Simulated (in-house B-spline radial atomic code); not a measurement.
# Au in a hard spherical wall

What does confinement do to Au? The free system is solved first, then the same system inside hard walls. More than one configuration is followed.

Program: in-house B-spline radial atomic code version 1. Level of theory: scalar-relativistic (spin-free one-electron X2C) PBE, spherical fractional occupations, Fermi nucleus, basis-set limit. These are calculated values, not measurements, unless marked.

## Step 1: The atom as given

```
element       : gold (Z = 79)
charge        : 0
electrons     : 79
configuration : [Xe] 4f14 5d10 6s1
Hamiltonian   : scalar-relativistic (X2C)
nucleus       : Fermi, rms radius 5.437 fm
```

Outer shells as boxes (Hund's rule):

[Xe] 4f14 5d10 6s1
```
[Xe] core
4f [↑↓][↑↓][↑↓][↑↓][↑↓][↑↓][↑↓]
5d [↑↓][↑↓][↑↓][↑↓][↑↓]
6s [↑ ]
```

The boxes only draw the filling; these runs are spin-restricted and spherical.

Settings of the run:

```ini
Z = 79
electrons = 79.0
configuration = [Xe] 4f14 5d10 6s1
hamiltonian = x2c
method = pbe,pbe
spin_polarised = False
nucleus = fermi
rms_radius = 5.4371
mass_number = 197
atomic_mass = 196.966570103
speed_of_light = 137.035999084
```

The reference is known from an earlier run: -19014.793127 hartree in all. Up to eight levels, counted from the top:

```
orbital  occupation  energy (eV)  <r> (bohr)
     4s           2      -727.35      0.4071
     4p           6      -547.58      0.4326
     4d          10      -325.00      0.4586
     5s           2      -107.91      0.9285
     4f          14      -81.046      0.4989
     5p           6      -60.083       1.071
     5d          10       -6.874       1.621
     6s           1       -5.746       2.873
```

## Step 2: Wall at 4.71 bohr, configuration [Xe] 4f14 5d10 6s1

The settings differ from step 1 so:

```diff
@@ -11 +11,2 @@
 speed_of_light = 137.035999084
+wall_radius = 4.71
```

Main fields of the result record, rounded:

```text
{
  "status": "converged",
  "iterations": 10,
  "energy [hartree]": {"total": -19014.6849594, "kinetic": 21855.6549449, "nuclear": -47927.4405871, "coulomb": 7427.05388521, "xc": -369.953202371},
  "orbitals [hartree, bohr; first row names the columns]": [
    ["name", "occ", "eps", "<r>"],
    ["1s", 2.0, -2957.0513, 0.016024],
    ["2s", 2.0, -521.58318, 0.070273],
    ["2p", 6.0, -452.9753, 0.063607],
    ["3s", 2.0, -123.0631, 0.18331],
    ["3p", 6.0, -103.04388, 0.18425],
    ["3d", 10.0, -80.713089, 0.16764],
    ["4s", 2.0, -26.637833, 0.40711],
    ["4p", 6.0, -20.031621, 0.43258],
    ["4d", 10.0, -11.851921, 0.4586],
    ["5s", 2.0, -3.8767027, 0.92896],
    ["5p", 6.0, -2.1211045, 1.0731],
    ["4f", 14.0, -2.8870054, 0.49903],
    ["5d", 10.0, -0.17335044, 1.586],
    ["6s", 1.0, -0.10923556, 2.4365]
  ],
  "sum_r [bohr^k]": {"-1": 630.1114, "1": 45.27807, "2": 54.89655},
  "energy_minus_base [hartree]": 0.108167702
}
```

It took 0.08 s on 1 thread, shared host.

energy_minus_base is the energy less that of the reference run.

## Step 3: Wall at 2.97 bohr, configuration [Xe] 4f14 5d10 6s1

The settings differ from step 2 so:

```diff
@@ -11,2 +11,2 @@
 speed_of_light = 137.035999084
-wall_radius = 4.71
+wall_radius = 2.97
```

From the record:

```text
{
  "status": "converged",
  "iterations": 9,
  "energy [hartree]": {"total": -19013.0325999, "kinetic": 21863.004193, "nuclear": -47974.1946554, "coulomb": 7469.05356969, "xc": -370.895707123},
  "orbitals [hartree, bohr; first row names the columns]": [
    ["name", "occ", "eps", "<r>"],
    ["1s", 2.0, -2956.4635, 0.016024],
    ["2s", 2.0, -520.99707, 0.070274],
    ["2p", 6.0, -452.3886, 0.063607],
    ["3s", 2.0, -122.49218, 0.18332],
    ["3p", 6.0, -102.47297, 0.18425],
    ["3d", 10.0, -80.140057, 0.16765],
    ["4s", 2.0, -26.077892, 0.40716],
    ["4p", 6.0, -19.472716, 0.43267],
    ["4d", 10.0, -11.294302, 0.45882],
    ["5s", 2.0, -3.3717804, 0.93646],
    ["5p", 6.0, -1.6458271, 1.0858],
    ["4f", 14.0, -2.3341666, 0.50067],
    ["5d", 10.0, 0.30083179, 1.4174],
    ["6s", 1.0, 0.67030731, 1.8215]
  ],
  "sum_r [bohr^k]": {"-1": 630.7049, "1": 43.09378, "2": 45.06198},
  "energy_minus_base [hartree]": 1.76052721
}
```

It took 0.07 s on 1 thread, shared host.

## Step 4: Wall at 1.88 bohr, configuration [Xe] 4f14 5d10 6s1

The settings differ from step 3 so:

```diff
@@ -11,2 +11,2 @@
 speed_of_light = 137.035999084
-wall_radius = 2.97
+wall_radius = 1.88
```

From the record:

```text
{
  "status": "converged",
  "iterations": 9,
  "energy [hartree]": {"total": -18996.4932539, "kinetic": 21927.5948985, "nuclear": -48179.9925055, "coulomb": 7631.01718136, "xc": -375.112828298},
  "orbitals [hartree, bohr; first row names the columns]": [
    ["name", "occ", "eps", "<r>"],
    ["1s", 2.0, -2953.8872, 0.016024],
    ["2s", 2.0, -518.49369, 0.07028],
    ["2p", 6.0, -449.87432, 0.063615],
    ["3s", 2.0, -120.15786, 0.18338],
    ["3p", 6.0, -100.13822, 0.18434],
    ["3d", 10.0, -77.785499, 0.16777],
    ["4s", 2.0, -23.878719, 0.40788],
    ["4p", 6.0, -17.287674, 0.4339],
    ["4d", 10.0, -9.128154, 0.4617],
    ["5s", 2.0, -1.6174629, 0.92747],
    ["5p", 6.0, 0.14380665, 1.0096],
    ["4f", 14.0, -0.21800176, 0.51232],
    ["5d", 10.0, 2.496742, 1.1008],
    ["6s", 1.0, 5.3200987, 1.1672]
  ],
  "sum_r [bohr^k]": {"-1": 633.3178, "1": 39.00104, "2": 32.61811},
  "energy_minus_base [hartree]": 18.2998732
}
```

Wall time 0.06 s (1 thread, shared host).

## Step 5: Wall at 4.71 bohr, configuration [Xe] 4f14 5d10 6p1

Settings of the run:

```ini
Z = 79
electrons = 79.0
configuration = [Xe] 4f14 5d10 6p1
hamiltonian = x2c
method = pbe,pbe
spin_polarised = False
nucleus = fermi
rms_radius = 5.4371
mass_number = 197
atomic_mass = 196.966570103
speed_of_light = 137.035999084
wall_radius = 4.71
```

From the record:

```text
{
  "status": "converged",
  "iterations": 10,
  "energy [hartree]": {"total": -19014.3833001, "kinetic": 21855.508571, "nuclear": -47924.8968146, "coulomb": 7424.91834857, "xc": -369.913405132},
  "orbitals [hartree, bohr; first row names the columns]": [
    ["name", "occ", "eps", "<r>"],
    ["1s", 2.0, -2957.0783, 0.016024],
    ["2s", 2.0, -521.60923, 0.070273],
    ["2p", 6.0, -453.00118, 0.063607],
    ["3s", 2.0, -123.08989, 0.18331],
    ["3p", 6.0, -103.07065, 0.18425],
    ["3d", 10.0, -80.739756, 0.16764],
    ["4s", 2.0, -26.665057, 0.40711],
    ["4p", 6.0, -20.058834, 0.43258],
    ["4d", 10.0, -11.879108, 0.4586],
    ["5s", 2.0, -3.9052361, 0.92906],
    ["5p", 6.0, -2.1499873, 1.0728],
    ["4f", 14.0, -2.9142976, 0.49906],
    ["5d", 10.0, -0.19934645, 1.5788],
    ["6p", 1.0, 0.1748426, 2.7316]
  ],
  "sum_r [bohr^k]": {"-1": 630.0775, "1": 45.49967, "2": 56.15206},
  "energy_minus_base [hartree]": 0.409826958
}
```

Run time: 0.07 s. Hardware: 1 thread, shared host.

## Step 6: Wall at 2.97 bohr, configuration [Xe] 4f14 5d10 6p1

The settings differ from step 5 so:

```diff
@@ -11,2 +11,2 @@
 speed_of_light = 137.035999084
-wall_radius = 4.71
+wall_radius = 2.97
```

From the record:

```text
{
  "status": "converged",
  "iterations": 9,
  "energy [hartree]": {"total": -19012.3913754, "kinetic": 21863.2636722, "nuclear": -47973.6883362, "coulomb": 7468.9182156, "xc": -370.884927018},
  "orbitals [hartree, bohr; first row names the columns]": [
    ["name", "occ", "eps", "<r>"],
    ["1s", 2.0, -2956.4584, 0.016024],
    ["2s", 2.0, -520.99377, 0.070274],
    ["2p", 6.0, -452.38462, 0.063608],
    ["3s", 2.0, -122.4916, 0.18332],
    ["3p", 6.0, -102.4723, 0.18425],
    ["3d", 10.0, -80.139284, 0.16766],
    ["4s", 2.0, -26.078882, 0.40717],
    ["4p", 6.0, -19.473757, 0.43268],
    ["4d", 10.0, -11.295466, 0.45884],
    ["5s", 2.0, -3.3777269, 0.93675],
    ["5p", 6.0, -1.6529237, 1.0861],
    ["4f", 14.0, -2.3358243, 0.5008],
    ["5d", 10.0, 0.29280465, 1.4176],
    ["6p", 1.0, 1.303535, 1.8583]
  ],
  "sum_r [bohr^k]": {"-1": 630.6944, "1": 43.13792, "2": 45.27606},
  "energy_minus_base [hartree]": 2.40175169
}
```

Run time: 0.06 s. Hardware: 1 thread, shared host.

## Step 7: Wall at 1.88 bohr, configuration [Xe] 4f14 5d10 6p1

The settings differ from step 6 so:

```diff
@@ -11,2 +11,2 @@
 speed_of_light = 137.035999084
-wall_radius = 2.97
+wall_radius = 1.88
```

From the record:

```text
{
  "status": "converged",
  "iterations": 9,
  "energy [hartree]": {"total": -18994.8654303, "kinetic": 21927.500495, "nuclear": -48179.5827115, "coulomb": 7632.34372246, "xc": -375.126936261},
  "orbitals [hartree, bohr; first row names the columns]": [
    ["name", "occ", "eps", "<r>"],
    ["1s", 2.0, -2953.8508, 0.016024],
    ["2s", 2.0, -518.46257, 0.070281],
    ["2p", 6.0, -449.84086, 0.063616],
    ["3s", 2.0, -120.13593, 0.18339],
    ["3p", 6.0, -100.11599, 0.18434],
    ["3d", 10.0, -77.7629, 0.16777],
    ["4s", 2.0, -23.862616, 0.4079],
    ["4p", 6.0, -17.27181, 0.43393],
    ["4d", 10.0, -9.1127066, 0.46176],
    ["5s", 2.0, -1.6103516, 0.9278],
    ["5p", 6.0, 0.14962489, 1.01],
    ["4f", 14.0, -0.20373084, 0.51261],
    ["5d", 10.0, 2.5013223, 1.1011],
    ["6p", 1.0, 6.9519451, 1.144]
  ],
  "sum_r [bohr^k]": {"-1": 633.2976, "1": 38.98862, "2": 32.59884},
  "energy_minus_base [hartree]": 19.9276968
}
```

Wall time 0.07 s (1 thread, shared host).

## Step 8: Wall at 4.71 bohr, configuration [Xe] 4f14 5d9 5f1 6s1

Settings of the run:

```ini
Z = 79
electrons = 79.0
configuration = [Xe] 4f14 5d9 5f1 6s1
hamiltonian = x2c
method = pbe,pbe
spin_polarised = False
nucleus = fermi
rms_radius = 5.4371
mass_number = 197
atomic_mass = 196.966570103
speed_of_light = 137.035999084
wall_radius = 4.71
```

From the record:

```text
{
  "status": "converged",
  "iterations": 10,
  "energy [hartree]": {"total": -19013.7097743, "kinetic": 21855.7241014, "nuclear": -47914.6979313, "coulomb": 7414.97754762, "xc": -369.71349205},
  "orbitals [hartree, bohr; first row names the columns]": [
    ["name", "occ", "eps", "<r>"],
    ["1s", 2.0, -2957.214, 0.016024],
    ["2s", 2.0, -521.74748, 0.070273],
    ["2p", 6.0, -453.13967, 0.063607],
    ["3s", 2.0, -123.2244, 0.18331],
    ["3p", 6.0, -103.20519, 0.18424],
    ["3d", 10.0, -80.874896, 0.16764],
    ["4s", 2.0, -26.798153, 0.40711],
    ["4p", 6.0, -20.19193, 0.43258],
    ["4d", 10.0, -12.012229, 0.45858],
    ["5s", 2.0, -4.0289586, 0.92717],
    ["5p", 6.0, -2.2657239, 1.0678],
    ["4f", 14.0, -3.0466148, 0.49879],
    ["5d", 9.0, -0.28627484, 1.5369],
    ["5f", 1.0, 0.72257227, 2.8809],
    ["6s", 1.0, -0.17188839, 2.4004]
  ],
  "sum_r [bohr^k]": {"-1": 629.9504, "1": 46.05626, "2": 58.77507},
  "energy_minus_base [hartree]": 1.08335276
}
```

Run time: 0.07 s. Hardware: 1 thread, shared host.

## Step 9: Wall at 2.97 bohr, configuration [Xe] 4f14 5d9 5f1 6s1

The settings differ from step 8 so:

```diff
@@ -11,2 +11,2 @@
 speed_of_light = 137.035999084
-wall_radius = 4.71
+wall_radius = 2.97
```

From the record:

```text
{
  "status": "converged",
  "iterations": 9,
  "energy [hartree]": {"total": -19011.4572555, "kinetic": 21863.2161022, "nuclear": -47965.8199798, "coulomb": 7461.88373456, "xc": -370.737112428},
  "orbitals [hartree, bohr; first row names the columns]": [
    ["name", "occ", "eps", "<r>"],
    ["1s", 2.0, -2956.5708, 0.016024],
    ["2s", 2.0, -521.1036, 0.070273],
    ["2p", 6.0, -452.49572, 0.063607],
    ["3s", 2.0, -122.5883, 0.18332],
    ["3p", 6.0, -102.56919, 0.18425],
    ["3d", 10.0, -80.237516, 0.16765],
    ["4s", 2.0, -26.17441, 0.40717],
    ["4p", 6.0, -19.569606, 0.43268],
    ["4d", 10.0, -11.391429, 0.45882],
    ["5s", 2.0, -3.4574666, 0.93422],
    ["5p", 6.0, -1.7223548, 1.0809],
    ["4f", 14.0, -2.4297514, 0.50038],
    ["5d", 9.0, 0.24422648, 1.4067],
    ["5f", 1.0, 1.8300638, 1.8032],
    ["6s", 1.0, 0.63461143, 1.8182]
  ],
  "sum_r [bohr^k]": {"-1": 630.5991, "1": 43.3424, "2": 45.91277},
  "energy_minus_base [hartree]": 3.33587157
}
```

It took 0.08 s on 1 thread, shared host.

## Step 10: Wall at 1.88 bohr, configuration [Xe] 4f14 5d9 5f1 6s1

The settings differ from step 9 so:

```diff
@@ -11,2 +11,2 @@
 speed_of_light = 137.035999084
-wall_radius = 2.97
+wall_radius = 1.88
```

From the record:

```text
{
  "status": "converged",
  "iterations": 9,
  "energy [hartree]": {"total": -18993.7455225, "kinetic": 21928.2886935, "nuclear": -48176.5874944, "coulomb": 7629.62386224, "xc": -375.070583916},
  "orbitals [hartree, bohr; first row names the columns]": [
    ["name", "occ", "eps", "<r>"],
    ["1s", 2.0, -2953.9307, 0.016024],
    ["2s", 2.0, -518.52646, 0.070279],
    ["2p", 6.0, -449.90943, 0.063613],
    ["3s", 2.0, -120.15956, 0.18338],
    ["3p", 6.0, -100.14039, 0.18433],
    ["3d", 10.0, -77.790507, 0.16776],
    ["4s", 2.0, -23.893204, 0.40798],
    ["4p", 6.0, -17.304488, 0.43403],
    ["4d", 10.0, -9.1468085, 0.46189],
    ["5s", 2.0, -1.6423124, 0.92701],
    ["5p", 6.0, 0.12123777, 1.0091],
    ["4f", 14.0, -0.23498339, 0.51287],
    ["5d", 9.0, 2.477088, 1.1002],
    ["5f", 1.0, 5.2267498, 1.1473],
    ["6s", 1.0, 5.302708, 1.1673]
  ],
  "sum_r [bohr^k]": {"-1": 633.2748, "1": 39.04871, "2": 32.75021},
  "energy_minus_base [hartree]": 21.0476045
}
```

Wall time 0.06 s (1 thread, shared host).

## Step 11: Results against the radius

| configuration | radius (bohr) | energy above the free system (eV) | highest level (eV) |
| --- | --- | --- | --- |
| [Xe] 4f14 5d10 6s1 | 4.71 | 2.943 | -2.972 (6s) |
| [Xe] 4f14 5d10 6s1 | 2.97 | 47.906 | 18.240 (6s) |
| [Xe] 4f14 5d10 6s1 | 1.88 | 497.96 | 144.77 (6s) |
| [Xe] 4f14 5d10 6p1 | 4.71 | 11.152 | 4.758 (6p) |
| [Xe] 4f14 5d10 6p1 | 2.97 | 65.355 | 35.471 (6p) |
| [Xe] 4f14 5d10 6p1 | 1.88 | 542.26 | 189.17 (6p) |
| [Xe] 4f14 5d9 5f1 6s1 | 4.71 | 29.480 | 19.662 (5f) |
| [Xe] 4f14 5d9 5f1 6s1 | 2.97 | 90.774 | 49.799 (5f) |
| [Xe] 4f14 5d9 5f1 6s1 | 1.88 | 572.73 | 144.29 (6s) |

For [Xe] 4f14 5d10 6s1 the energy above the free reference is 2.943 eV at 4.71 bohr and 497.96 eV at 1.88 bohr. Its highest level passes zero between 4.71 and 2.97 bohr; in smaller spheres the level is positive, pushed up by confinement, and the wall keeps the electron in. Of [Xe] 4f14 5d10 6s1 and [Xe] 4f14 5d10 6p1, the first stays lower at every radius that both share. At 1.88 bohr the lowest of all 3 is [Xe] 4f14 5d10 6s1. A hard wall is a crude model of an atom's surroundings.
